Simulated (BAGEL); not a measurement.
# triplet CH6B2O: levels of theory compared

We compute a comparison of 4 runs (UHF/STO-3G, UHF/3-21G, ROHF/6-31G*, UHF/6-31G*) of triplet CH6B2O. 

Program for the calculation: BAGEL 1.2.2.

### 1 Starting point

The species is CH6B2O (10 atoms), meant as a triplet with charge 0. As SMILES of the parent species, `BOBC`. The shape is that of a GFN2-xTB optimisation. This is one conformer, not always the lowest. That shape belongs to the parent species and isn't relaxed for this state.

Bond lengths: B1–O2 1.295 Å, O2–B3 1.300 Å, B3–C4 1.595 Å, B1–H5 1.181 Å, B1–H6 1.181 Å, B3–H7 1.183 Å, C4–H8 1.088 Å, C4–H9 1.088 Å, C4–H10 1.087 Å. Some angles: B1–O2–B3 178.9°, O2–B3–C4 121.0°, O2–B1–H5 119.5°, O2–B1–H6 119.6°, O2–B3–H7 118.6°, C4–B3–H7 120.3°, B3–C4–H8 110.5°, B3–C4–H9 111.0°, B3–C4–H10 112.8°, H5–B1–H6 120.9°.

### 2 A single-point energy at UHF/STO-3G (density fitting with qzvpp-jkfit) (run 1)

input.json

```json
{ "bagel": [

{
  "title": "molecule",
  "basis": "sto-3g",
  "df_basis": "qzvpp-jkfit",
  "angstrom": "true",
  "geometry": [
    { "atom": "B", "xyz": [   -0.622020,    1.579280,   -1.217860 ] },
    { "atom": "O", "xyz": [    0.083870,    0.724090,   -0.548100 ] },
    { "atom": "B", "xyz": [    0.771530,   -0.146190,    0.129650 ] },
    { "atom": "C", "xyz": [    0.047090,   -1.282350,    0.983600 ] },
    { "atom": "H", "xyz": [   -0.926830,    1.336720,   -2.332620 ] },
    { "atom": "H", "xyz": [   -0.948470,    2.592650,   -0.707130 ] },
    { "atom": "H", "xyz": [    1.952100,   -0.084060,    0.098920 ] },
    { "atom": "H", "xyz": [    0.309780,   -2.268620,    0.606340 ] },
    { "atom": "H", "xyz": [    0.369300,   -1.255080,    2.022090 ] },
    { "atom": "H", "xyz": [   -1.036350,   -1.196450,    0.965110 ] }
  ]
},
{
  "title": "uhf",
  "nopen": 2
},
{
  "title": "print",
  "file": "orbitals.molden",
  "orbitals": "true"
}

]}
```

The run is started by

```console
BAGEL_NUM_THREADS=1 BAGEL input.json > input.out
```

The program printed:

```text
* using 1 threads per process

  ===============================================================
  ===============================================================

  *** Geometry ***

  { "atom" : "B", "xyz" : [     -1.175447,      2.984407,     -2.301422 ] },
  { "atom" : "O", "xyz" : [      0.158491,      1.368332,     -1.035759 ] },
  { "atom" : "B", "xyz" : [      1.457980,     -0.276259,      0.245003 ] },
  { "atom" : "C", "xyz" : [      0.088987,     -2.423290,      1.858735 ] },
  { "atom" : "H", "xyz" : [     -1.751455,      2.526035,     -4.408013 ] },
  { "atom" : "H", "xyz" : [     -1.792349,      4.899398,     -1.336282 ] },
  { "atom" : "H", "xyz" : [      3.688934,     -0.158850,      0.186932 ] },
  { "atom" : "H", "xyz" : [      0.585399,     -4.287070,      1.145817 ] },
  { "atom" : "H", "xyz" : [      0.697876,     -2.371757,      3.821196 ] },
  { "atom" : "H", "xyz" : [     -1.958418,     -2.260963,      1.823794 ] },

  Number of auxiliary basis functions:      410

  Since a DF basis is specified, we compute 2- and 3-index integrals:
    o Being stored without compression. Storage requirement is 0.002 GB

  Number of basis functions:       26
  Number of electrons      :       30

    * METHOD: MOLECULE                             0.10

  *** Open-shell HF ***

  === Nuclear Repulsion ===
   100.9627290783

      * DIIS with orbital gradients will be used.

  === UHF iteration (sto-3g) ===
      0       -163.12218648          0.04360806           0.01
      1       -163.22814381          0.03454417           0.01
      2       -163.27011929          0.01972565           0.01
      3       -163.29600506          0.00799515           0.01
      4       -163.31458648          0.00401498           0.01
      5       -163.31886044          0.00085505           0.01
      6       -163.31901974          0.00038676           0.01
      7       -163.31910837          0.00028928           0.01
      8       -163.31912728          0.00004912           0.01
      9       -163.31913188          0.00001652           0.01
     10       -163.31913215          0.00000693           0.01
     11       -163.31913224          0.00000459           0.01
     12       -163.31913228          0.00000307           0.01
     13       -163.31913228          0.00000283           0.01
     14       -163.31913229          0.00000277           0.01
     15       -163.31913229          0.00000262           0.01
     16       -163.31913232          0.00000219           0.01
     17       -163.31913234          0.00000157           0.01
     18       -163.31913236          0.00000080           0.01
     19       -163.31913236          0.00000048           0.01
     20       -163.31913236          0.00000024           0.01
     21       -163.31913236          0.00000009           0.01
     22       -163.31913236          0.00000006           0.01
     23       -163.31913236          0.00000004           0.01
     24       -163.31913236          0.00000003           0.01
     25       -163.31913236          0.00000003           0.01
     26       -163.31913236          0.00000002           0.01
     27       -163.31913236          0.00000002           0.01
     28       -163.31913236          0.00000001           0.01
    * SCF iteration converged.

    * S^2 (UHF) is 2.0229

    * Permanent dipole moment:
           (   -1.073512,     1.578457,    -1.225751) a.u.

    * METHOD: UHF                                  0.44

    * METHOD: PRINT                                0.00

  ===============================================================
```

It took 0.66 s on 1 thread of Arm Neoverse V2, shared host.

### 3 A single-point energy at UHF/3-21G (density fitting with qzvpp-jkfit) (run 2)

hf.json

```json
{ "bagel" : [

{
  "title" : "molecule",
  "basis" : "3-21g",
  "df_basis" : "qzvpp-jkfit",
  "angstrom" : true,
  "geometry" : [
    { "atom" : "B", "xyz" : [   -0.622020,    1.579280,   -1.217860 ] },
    { "atom" : "O", "xyz" : [    0.083870,    0.724090,   -0.548100 ] },
    { "atom" : "B", "xyz" : [    0.771530,   -0.146190,    0.129650 ] },
    { "atom" : "C", "xyz" : [    0.047090,   -1.282350,    0.983600 ] },
    { "atom" : "H", "xyz" : [   -0.926830,    1.336720,   -2.332620 ] },
    { "atom" : "H", "xyz" : [   -0.948470,    2.592650,   -0.707130 ] },
    { "atom" : "H", "xyz" : [    1.952100,   -0.084060,    0.098920 ] },
    { "atom" : "H", "xyz" : [    0.309780,   -2.268620,    0.606340 ] },
    { "atom" : "H", "xyz" : [    0.369300,   -1.255080,    2.022090 ] },
    { "atom" : "H", "xyz" : [   -1.036350,   -1.196450,    0.965110 ] }
  ]
},
{
  "title" : "uhf",
  "nopen" : 2
},
{
  "title" : "print",
  "file" : "orbitals.molden",
  "orbitals" : true
}

]}
```

The run is started by

```console
BAGEL_NUM_THREADS=1 BAGEL hf.json > hf.out
```

The program printed:

```text
* using 1 threads per process

  ===============================================================
  ===============================================================

  *** Geometry ***

  { "atom" : "B", "xyz" : [     -1.175447,      2.984407,     -2.301422 ] },
  { "atom" : "O", "xyz" : [      0.158491,      1.368332,     -1.035759 ] },
  { "atom" : "B", "xyz" : [      1.457980,     -0.276259,      0.245003 ] },
  { "atom" : "C", "xyz" : [      0.088987,     -2.423290,      1.858735 ] },
  { "atom" : "H", "xyz" : [     -1.751455,      2.526035,     -4.408013 ] },
  { "atom" : "H", "xyz" : [     -1.792349,      4.899398,     -1.336282 ] },
  { "atom" : "H", "xyz" : [      3.688934,     -0.158850,      0.186932 ] },
  { "atom" : "H", "xyz" : [      0.585399,     -4.287070,      1.145817 ] },
  { "atom" : "H", "xyz" : [      0.697876,     -2.371757,      3.821196 ] },
  { "atom" : "H", "xyz" : [     -1.958418,     -2.260963,      1.823794 ] },

  Number of auxiliary basis functions:      410

  Since a DF basis is specified, we compute 2- and 3-index integrals:
    o Being stored without compression. Storage requirement is 0.008 GB

  Number of basis functions:       48
  Number of electrons      :       30

    * METHOD: MOLECULE                             0.10

  *** Open-shell HF ***

  === Nuclear Repulsion ===
   100.9627290783

      * DIIS with orbital gradients will be used.

  === UHF iteration (3-21g) ===
      0       -164.41063294          0.04975451           0.03
      1       -164.49858072          0.02694917           0.03
      2       -164.51596052          0.01739495           0.03
      3       -164.52595920          0.00116691           0.03
      4       -164.52621108          0.00043636           0.03
      5       -164.52625179          0.00008956           0.03
      6       -164.52626369          0.00003496           0.03
      7       -164.52626530          0.00002388           0.03
      8       -164.52626586          0.00001626           0.03
      9       -164.52626607          0.00001138           0.03
     10       -164.52626614          0.00000433           0.03
     11       -164.52626615          0.00000158           0.03
     12       -164.52626615          0.00000070           0.03
     13       -164.52626615          0.00000033           0.03
     14       -164.52626615          0.00000021           0.03
     15       -164.52626615          0.00000016           0.03
     16       -164.52626615          0.00000010           0.03
     17       -164.52626615          0.00000005           0.03
     18       -164.52626615          0.00000003           0.03
     19       -164.52626615          0.00000001           0.03
     20       -164.52626615          0.00000001           0.03
    * SCF iteration converged.

    * S^2 (UHF) is 2.0151

    * Permanent dipole moment:
           (    0.115240,     0.031372,    -0.015051) a.u.

    * METHOD: UHF                                  0.66

    * METHOD: PRINT                                0.00

  ===============================================================
```

It took 0.89 s on 1 thread of Arm Neoverse V2, shared host.

Run 3 isn't shown in full; the table further down has it.

### 4 A single-point energy at UHF/6-31G(d) (density fitting with qzvpp-jkfit, spherical functions) (run 4)

hf.json

```json
{ "bagel": [

{
  "title": "molecule",
  "basis": "6-31gs.json",
  "df_basis": "qzvpp-jkfit",
  "angstrom": true,
  "geometry": [
    { "atom": "B", "xyz": [      -0.622020,       1.579280,      -1.217860 ] },
    { "atom": "O", "xyz": [       0.083870,       0.724090,      -0.548100 ] },
    { "atom": "B", "xyz": [       0.771530,      -0.146190,       0.129650 ] },
    { "atom": "C", "xyz": [       0.047090,      -1.282350,       0.983600 ] },
    { "atom": "H", "xyz": [      -0.926830,       1.336720,      -2.332620 ] },
    { "atom": "H", "xyz": [      -0.948470,       2.592650,      -0.707130 ] },
    { "atom": "H", "xyz": [       1.952100,      -0.084060,       0.098920 ] },
    { "atom": "H", "xyz": [       0.309780,      -2.268620,       0.606340 ] },
    { "atom": "H", "xyz": [       0.369300,      -1.255080,       2.022090 ] },
    { "atom": "H", "xyz": [      -1.036350,      -1.196450,       0.965110 ] }
  ]
},

{
  "title": "uhf",
  "nopen": 2
},

{
  "title": "print",
  "file": "orbitals.molden",
  "orbitals": true
}

]}
```

The basis set 6-31G* is read from a file made from the Basis Set Exchange's data (not shown).

The run is started by

```console
BAGEL_NUM_THREADS=1 BAGEL hf.json > hf.out
```

The program printed:

```text
* using 1 threads per process

  ===============================================================
  ===============================================================

  *** Geometry ***

  { "atom" : "B", "xyz" : [     -1.175447,      2.984407,     -2.301422 ] },
  { "atom" : "O", "xyz" : [      0.158491,      1.368332,     -1.035759 ] },
  { "atom" : "B", "xyz" : [      1.457980,     -0.276259,      0.245003 ] },
  { "atom" : "C", "xyz" : [      0.088987,     -2.423290,      1.858735 ] },
  { "atom" : "H", "xyz" : [     -1.751455,      2.526035,     -4.408013 ] },
  { "atom" : "H", "xyz" : [     -1.792349,      4.899398,     -1.336282 ] },
  { "atom" : "H", "xyz" : [      3.688934,     -0.158850,      0.186932 ] },
  { "atom" : "H", "xyz" : [      0.585399,     -4.287070,      1.145817 ] },
  { "atom" : "H", "xyz" : [      0.697876,     -2.371757,      3.821196 ] },
  { "atom" : "H", "xyz" : [     -1.958418,     -2.260963,      1.823794 ] },

  Number of auxiliary basis functions:      410

  Since a DF basis is specified, we compute 2- and 3-index integrals:
    o Being stored without compression. Storage requirement is 0.015 GB

  Number of basis functions:       68
  Number of electrons      :       30

    * METHOD: MOLECULE                             0.13

  *** Open-shell HF ***

  === Nuclear Repulsion ===
   100.9627290783

      * DIIS with orbital gradients will be used.

  === UHF iteration (6-31gs.json) ===
      0       -165.23703090          0.04614905           0.05
      1       -165.36751240          0.02992819           0.05
      2       -165.40390669          0.01956739           0.05
      3       -165.43086283          0.00126052           0.05
      4       -165.43121868          0.00042545           0.05
      5       -165.43126790          0.00008158           0.05
      6       -165.43128086          0.00003753           0.05
      7       -165.43128463          0.00002638           0.05
      8       -165.43128604          0.00002013           0.05
      9       -165.43128685          0.00001200           0.05
     10       -165.43128698          0.00000609           0.05
     11       -165.43128701          0.00000277           0.05
     12       -165.43128702          0.00000105           0.05
     13       -165.43128702          0.00000039           0.05
     14       -165.43128702          0.00000021           0.05
     15       -165.43128702          0.00000015           0.05
     16       -165.43128702          0.00000009           0.05
     17       -165.43128702          0.00000006           0.05
     18       -165.43128702          0.00000004           0.05
     19       -165.43128702          0.00000002           0.05
     20       -165.43128702          0.00000001           0.05
     21       -165.43128702          0.00000001           0.05
    * SCF iteration converged.

    * S^2 (UHF) is 2.0155

    * Permanent dipole moment:
           (    0.124796,     0.002951,     0.005022) a.u.

    * METHOD: UHF                                  1.12

    * METHOD: PRINT                                0.01

  ===============================================================
```

It took 1.4 s on 1 thread of Arm Neoverse V2, shared host.

### 5 All runs side by side

| run | level | energy (Eh) | dipole moment (D) | ⟨S²⟩ | wall time |
| --- | --- | --- | --- | --- | --- |
| 1 | UHF/STO-3G (density fitting with qzvpp-jkfit) | -163.319132 | 5.77 | 2.023 | 0.66 s |
| 2 | UHF/3-21G (density fitting with qzvpp-jkfit) | -164.526266 | 0.31 | 2.015 | 0.89 s |
| 3 | ROHF/6-31G* (density fitting with qzvpp-jkfit, spherical functions) | -165.425238 | 0.43 | 2.000 | 1.4 s |
| 4 | UHF/6-31G* (density fitting with qzvpp-jkfit, spherical functions) | -165.431287 | 0.32 | 2.015 | 1.4 s |

### 6 Results

```
            quantity          value
 run 4: total energy  -165.43129 Eh
run 4: dipole moment         0.32 D
         run 4: ⟨S²⟩          2.015
```

The dipole moment runs from 0.31 D (UHF/3-21G) to 5.77 D (UHF/STO-3G). A spread this wide suggests that the runs stand on different electronic states. In run 1 the basis is minimal, so dipoles, gaps and forces are rough. All runs together took 4.3 s, the longest 1.4 s.
